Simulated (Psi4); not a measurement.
**SnH3OF (SMILES [OH][SnH2][F]): wB97M-V/def2-SVP (core potential, sweep point 4)**

What is the vertical electron affinity of SnH3OF at wB97M-V/def2-SVP (core potential, sweep point 4)? 

The calculation is run with Psi4 1.11.

4 further runs of the same task are left out: 4 set aside as unsound or not needed.

## Step 1: The molecule

SnH3OF: 6 atoms, total charge 0, spin state singlet. SMILES: `[OH][SnH2][F]`. The coordinates come from a PBE0-D4/def2-TZVP relaxation. This is one conformer, not always the lowest.

Bond lengths: O1–Sn2 1.948 Å, Sn2–F3 1.922 Å, O1–H4 0.960 Å, Sn2–H5 1.701 Å, Sn2–H6 1.692 Å. Angles: O1–Sn2–F3 105.3°, O1–Sn2–H5 111.8°, O1–Sn2–H6 106.0°, F3–Sn2–H5 104.3°, F3–Sn2–H6 107.5°, Sn2–O1–H4 114.0°, H5–Sn2–H6 120.8°.

## Step 2: The energy at wB97M-V/def2-SVP (core potential, sweep point 4)

Input file calc.inp:

```
memory 1.6 GB

molecule molecule1 {
  O     -1.414400    -0.333000    -0.425000
  Sn     0.302300     0.255900     0.283700
  F      1.409100    -1.315100     0.302100
  H     -1.368600    -0.685700    -1.316700
  H      1.096100     1.317100    -0.782100
  H      0.017500     0.696700     1.891900
  units angstrom
  symmetry c1
}

set basis def2-SVP
set puream true
set scf_type pk
set dft_radial_points 50
set dft_spherical_points 194

result = energy("wb97m-v")
```

Started as:

```sh
$ psi4 -i calc.inp -o calc.out -n 1
```

calc.out:

```text
[...]
    !!!  WARNING: ECP capability is in beta. Please check occupations closely.  !!!
[...]
  Running in c1 symmetry.
[...]
  Nuclear repulsion =  145.590402924990826
[...]
  Multiplicity = 1
[...]
  Nalpha       = 21
  Nbeta        = 21
[...]
    Number of basis functions: 69
[...]
   @RKS iter   1:  -390.73756284796877   -1.91160e+00   1.03550e-02 ADIIS/DIIS
[...]
   @RKS iter   9:  -390.93414951571299   -1.36865e-08   2.03884e-07 DIIS
[...]
    Orbital Energies [Eh]
    ---------------------
    Doubly Occupied:
       1A    -24.847829     2A    -19.335008     3A     -5.287776
       4A     -3.620433     5A     -3.618867     6A     -3.616951
       7A     -1.246671     8A     -1.193016     9A     -1.178530
      10A     -1.176020    11A     -1.175105    12A     -1.151761
      13A     -1.067067    14A     -0.654351    15A     -0.560443
      16A     -0.497459    17A     -0.494484    18A     -0.476179
      19A     -0.440645    20A     -0.426060    21A     -0.407045
[...]
  @RKS Final Energy:  -390.93414951571299
   => Energetics <=
    Nuclear Repulsion Energy =            145.5904029249908262
    One-Electron Energy =                -911.5534253233892059
    Two-Electron Energy =                 402.0541570213321165
    DFT Exchange-Correlation Energy =     -27.1911485213958386
    Empirical Dispersion Energy =           0.0000000000000000
    VV10 Nonlocal Energy =                  0.1658643827491267
    Total Energy =                       -390.9341495157129884
[...]
 Multipole Moments:
 ------------------------------------------------------------------------------------
     Multipole            Electronic (a.u.)      Nuclear  (a.u.)        Total (a.u.)
 ------------------------------------------------------------------------------------
 L = 1.  Multiply by 2.5417464519 to convert [e a0] to [Debye]
 Dipole X            :          5.5049517           -5.5037722            0.0011794
 Dipole Y            :         15.9904796          -15.1119238            0.8785558
 Dipole Z            :          6.0487294           -6.3430160           -0.2942866
 Magnitude           :                                                    0.9265345
[...]
```

It took 33 s on 1 thread of AMD EPYC 9R45 (Zen 5), shared host; peak memory 0.5 GiB.

## Step 3: The doublet anion

Input file calc.dat:

```
memory 1600 MB

molecule molecule1 {
  -1 2
  O     -1.414400    -0.333000    -0.425000
  Sn     0.302300     0.255900     0.283700
  F      1.409100    -1.315100     0.302100
  H     -1.368600    -0.685700    -1.316700
  H      1.096100     1.317100    -0.782100
  H      0.017500     0.696700     1.891900
  symmetry c1
}

set {
  basis def2-SVP
  reference uks
  puream true
  scf_type pk
  dft_radial_points 50
  dft_spherical_points 194
  maxiter 150
}

energy('wb97m-v')
```

Started as:

```sh
$ psi4 -n 1 calc.dat calc.out
```

calc.out:

```text
[...]
    !!!  WARNING: ECP capability is in beta. Please check occupations closely.  !!!
[...]
  Running in c1 symmetry.
[...]
  Nuclear repulsion =  145.590402924990826
[...]
  Multiplicity = 2
[...]
  Nalpha       = 22
  Nbeta        = 21
[...]
    Number of basis functions: 69
[...]
   @UKS iter   1:  -390.58419448160669   -1.75823e+00   1.19211e-02 ADIIS/DIIS
[...]
   @UKS iter  28:  -390.86220476570844   -5.37431e-07   6.26495e-07 DIIS
[...]
   @S^2 Observed:                7.516900972E-01
[...]
    Orbital Energies [Eh]
    ---------------------
    Alpha Occupied:
       1A    -24.641869     2A    -19.083867     3A     -5.042656
       4A     -3.374818     5A     -3.373019     6A     -3.372520
       7A     -1.034052     8A     -0.947663     9A     -0.935615
      10A     -0.931586    11A     -0.930182    12A     -0.917542
      13A     -0.828064    14A     -0.430014    15A     -0.334513
      16A     -0.291951    17A     -0.291594    18A     -0.269972
      19A     -0.227579    20A     -0.203706    21A     -0.174953
      22A      0.075326
    Alpha Virtual:
      23A      0.263690    24A      0.281188    25A      0.344172
[...]
  @UKS Final Energy:  -390.86220476570844
   => Energetics <=
    Nuclear Repulsion Energy =            145.5904029249908262
    One-Electron Energy =                -921.1949394222574483
    Two-Electron Energy =                 411.8825514382714914
    DFT Exchange-Correlation Energy =     -27.3077332407156952
    Empirical Dispersion Energy =           0.0000000000000000
    VV10 Nonlocal Energy =                  0.1675135340024235
    Total Energy =                       -390.8622047657084408
[...]
 Multipole Moments:
 ------------------------------------------------------------------------------------
     Multipole            Electronic (a.u.)      Nuclear  (a.u.)        Total (a.u.)
 ------------------------------------------------------------------------------------
 L = 1.  Multiply by 2.5417464519 to convert [e a0] to [Debye]
 Dipole X            :          6.0801077           -5.5037722            0.5763354
 Dipole Y            :         15.4945606          -15.1119238            0.3826368
 Dipole Z            :          6.5244483           -6.3430160            0.1814323
 Magnitude           :                                                    0.7151861
[...]
```

Run time: 96 s. Hardware: 1 thread of AMD EPYC 9R45 (Zen 5), shared host; peak memory 0.51 GiB.

## Step 4: Summary of results

At wB97M-V/def2-SVP (core potential, sweep point 4):

| quantity | value |
| --- | --- |
| singlet SnH3OF: total energy | -390.93415 Eh |
| singlet SnH3OF: dipole moment | 2.36 D |
| singlet SnH3OF: HOMO energy | -11.08 eV |
| singlet SnH3OF: LUMO energy | 1.73 eV |
| singlet SnH3OF: HOMO–LUMO gap | 12.81 eV |
| doublet anion: total energy | -390.86220 Eh |
| doublet anion: HOMO energy (highest over α and β) | 2.05 eV |
| doublet anion: LUMO energy (lowest over α and β) | 7.16 eV |
| doublet anion: ⟨S²⟩ | 0.752 |
| vertical electron affinity (to the doublet anion) | -1.958 eV |

The anion lies 1.96 eV (189 kJ/mol) above the neutral: the electron isn't bound at this level, and such a value depends on the basis. Without diffuse functions anions come out too high. The HOMO (doublet anion) lies at positive energy, 2.05 eV; only total energies tell whether the electron is bound.
